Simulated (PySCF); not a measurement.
# One shape, several levels: C3H7AlBr− (SMILES [AlH3-][CH2]/C=C\Br)

Wanted: a comparison of 3 runs (HF/def2-SVP, BLYP/STO-3G, CAM-B3LYP/6-31G) of C3H7AlBr−. 

Program for the calculation: PySCF 2.14.0.

### 1 The structure to begin with

C3H7AlBr−: 12 atoms, total charge -1, spin state singlet. As SMILES, `[AlH3-][CH2]/C=C\Br`. Geometry: a GFN2-xTB relaxation, a rough one for these elements and not checked as a minimum. This is one conformer, not always the lowest.

Bond lengths: Al1–C2 2.114 Å, C2–C3 1.441 Å, C3–C4 1.335 Å, C4–Br5 1.907 Å, Al1–H6 1.598 Å, Al1–H7 1.607 Å, Al1–H8 1.610 Å, C2–H9 1.095 Å, C2–H10 1.097 Å, C3–H11 1.088 Å, C4–H12 1.076 Å. Some angles: Al1–C2–C3 108.4°, C2–C3–C4 129.0°, C3–C4–Br5 122.7°, Al1–C2–H9 110.7°, Al1–C2–H10 104.9°, C3–C2–H9 112.6°, C3–C2–H10 111.3°, C2–Al1–H6 108.5°, C2–Al1–H7 104.8°, C2–Al1–H8 107.9°.

### 2 Energy and gradient at HF/def2-SVP (run 1)

Input file run.py:

```python
from pyscf import gto, scf

mol = gto.M(
    atom='''
Al  -1.597910  -0.040530   0.951770
C    0.502320   0.088180   0.750430
C    0.805000   0.544830  -0.582640
C    1.199140  -0.162480  -1.644220
Br   1.578070  -2.029730  -1.555430
H   -2.030260  -1.569240   0.781010
H   -1.903770   0.517550   2.427090
H   -2.261650   0.885780  -0.185750
H    0.973870  -0.872230   0.983000
H    0.813740   0.823310   1.503330
H    0.630360   1.600510  -0.780070
H    1.291080   0.214050  -2.648510
''',
    basis='def2-svp',
    max_memory=1860,
    charge=-1,
    verbose=4,
    spin=0,
)

myscf = scf.RHF(mol)
myscf.conv_tol = 1e-10
myscf.kernel()
if not myscf.converged:
    myscf = myscf.newton().run(myscf.mo_coeff, myscf.mo_occ)

energy = myscf.e_tot
print(f'total energy: {energy:.8f} hartree')
grad = myscf.nuc_grad_method().kernel()
dip = myscf.dip_moment()
pop, q = myscf.mulliken_pop()
```

Run with:

```
OMP_NUM_THREADS=1 python run.py
```

Log:

```text
PySCF version 2.14.0

[... 70 lines left out ...]
converged SCF energy = -2931.5217976637
total energy: -2931.52179766 hartree
[... 12 lines left out ...]
WARN: System has nonzero charge -1; the dipole moment is origin-dependent.
[... 2 lines left out ...]
Dipole moment(X, Y, Z, Debye):  4.58025,  2.68279, -1.99664
[... 140 lines left out ...]
charge of   11H =      0.04451
```

It took 26 s on 1 thread of Intel Xeon at 2.70GHz, shared host; peak memory 0.37 GiB.

### 3 Energy and forces at BLYP/STO-3G (run 2)

Input file job.py:

```python
import pyscf.grad
from pyscf import gto, dft

mol = gto.M(
    atom='''
Al    -3.019612    -0.076591     1.798585
C      0.949247     0.166636     1.418107
C      1.521230     1.029579    -1.101030
C      2.266046    -0.307043    -3.107125
Br     2.982120    -3.835634    -2.939337
H     -3.836635    -2.965434     1.475895
H     -3.597604     0.978028     4.586535
H     -4.273899     1.673882    -0.351017
H      1.840348    -1.648276     1.857601
H      1.537746     1.555830     2.840882
H      1.191208     3.024526    -1.474119
H      2.439788     0.404496    -5.004959
''',
    unit='bohr',
    verbose=4,
    charge=-1,
    basis='sto-3g',
    max_memory=1860,
)

myscf = dft.RKS(mol)
myscf.xc = 'blyp'
myscf.conv_tol = 1e-10
myscf.grids.level = 5
myscf.kernel()
if not myscf.converged:
    myscf = myscf.newton().run(myscf.mo_coeff, myscf.mo_occ)

e_tot = myscf.e_tot
print('E = %.10f Eh' % e_tot)
grad = myscf.Gradients().kernel()
myscf.analyze()
```

Run with:

```
OMP_NUM_THREADS=1 python job.py
```

Log:

```text
PySCF version 2.14.0

[... 102 lines left out ...]
DFT Exchange-Correlation Energy =     -129.755170819715261
[... 8 lines left out ...]
MO #7   energy= -9.55462261038771  occ= 2
[... 6 lines left out ...]
MO #14  energy= -3.45525179903903  occ= 2
[... 6 lines left out ...]
MO #21  energy= -1.25518128424296  occ= 2
[... 6 lines left out ...]
MO #28  energy= -0.124430598128932 occ= 2
[... 6 lines left out ...]
MO #35  energy= 0.0890968590167266 occ= 2
[... 6 lines left out ...]
MO #42  energy= 0.580378001468151  occ= 0
[... 6 lines left out ...]
MO #49  energy= 0.854203804260003  occ= 0
[... 65 lines left out ...]
WARN: System has nonzero charge -1; the dipole moment is origin-dependent.
Location of origin: [0. 0. 0.]

Dipole moment(X, Y, Z, Debye):  3.96534,  1.78996, -1.81543
```

Wall time 26 s (1 thread of Intel Xeon at 2.70GHz, shared host); peak memory 0.52 GiB.

### 4 Energy and gradient at CAM-B3LYP/6-31G (run 3)

Input file job.py:

```python
# [AlH3-][CH2]/C=C\Br
from pyscf import gto, dft

molecule = gto.M(
    atom='''
Al  -1.597910  -0.040530   0.951770
C    0.502320   0.088180   0.750430
C    0.805000   0.544830  -0.582640
C    1.199140  -0.162480  -1.644220
Br   1.578070  -2.029730  -1.555430
H   -2.030260  -1.569240   0.781010
H   -1.903770   0.517550   2.427090
H   -2.261650   0.885780  -0.185750
H    0.973870  -0.872230   0.983000
H    0.813740   0.823310   1.503330
H    0.630360   1.600510  -0.780070
H    1.291080   0.214050  -2.648510
''',
    verbose=4,
    charge=-1,
    max_memory=1860,
    basis='6-31g',
)

mf = dft.RKS(molecule, xc='cam-b3lyp')
mf.conv_tol = 1e-10
mf.grids.level = 5
mf.kernel()
if not mf.converged:
    mf = mf.newton().run(mf.mo_coeff, mf.mo_occ)

etot = mf.e_tot
print('E(%s) = %.9f' % ('CAM-B3LYP', etot))
grad = mf.nuc_grad_method().kernel()
mf.analyze()
```

Run with:

```
OMP_NUM_THREADS=1 python job.py
```

Log:

```text
PySCF version 2.14.0

[... 106 lines left out ...]
MO #4   energy= -56.1875611821035  occ= 2
[... 10 lines left out ...]
MO #15  energy= -2.5376324325037   occ= 2
[... 10 lines left out ...]
MO #26  energy= -0.463061789126424 occ= 2
[... 10 lines left out ...]
MO #37  energy= -0.105689323842924 occ= 2
[... 10 lines left out ...]
MO #48  energy= 0.422834262474484  occ= 0
[... 10 lines left out ...]
MO #59  energy= 0.791378376318879  occ= 0
[... 10 lines left out ...]
MO #70  energy= 1.21491756259274   occ= 0
[... 10 lines left out ...]
MO #81  energy= 4.16832440850522   occ= 0
[... 97 lines left out ...]
WARN: System has nonzero charge -1; the dipole moment is origin-dependent.
Location of origin: [0. 0. 0.]

Dipole moment(X, Y, Z, Debye):  4.54796,  2.74773, -1.92243
```

Wall time 90 s (1 thread of Intel Xeon at 2.70GHz, shared host); peak memory 0.81 GiB.

### 5 All runs side by side

```
run            level  integration grid   energy (Eh)  HOMO energy (eV)  LUMO energy (eV)  HOMO–LUMO gap (eV)  wall time
  1      HF/def2-SVP                 –  -2931.521798             -4.29              8.36               12.65       26 s
  2      BLYP/STO-3G                 5  -2902.270589              2.86              7.80                4.94       26 s
  3  CAM-B3LYP/6-31G                 5  -2934.730175             -2.88              5.62                8.50       90 s
```

### 6 Outcome

```
                                                    quantity           value
                                         run 3: total energy  -2934.73017 Eh
                                          run 3: HOMO energy        -2.88 eV
                                          run 3: LUMO energy         5.62 eV
run 3: HOMO–LUMO gap (to an unbound level, set by the basis)         8.50 eV
                             run 3: largest force on an atom      0.986 eV/Å
```

**Reading.** The HOMO–LUMO gap runs from 4.94 eV (BLYP/STO-3G) to 12.65 eV (HF/def2-SVP). The two ends differ in method and basis. The empty levels of an anion lie above zero and hang on the basis. Totals of different functionals can't be ranked against each other. In run 2 the HOMO lies above zero, so the outermost electron may be held by the basis alone. In run 2 the basis is minimal, so the values are rough. All runs together took 2.4 min, the longest 90 s.
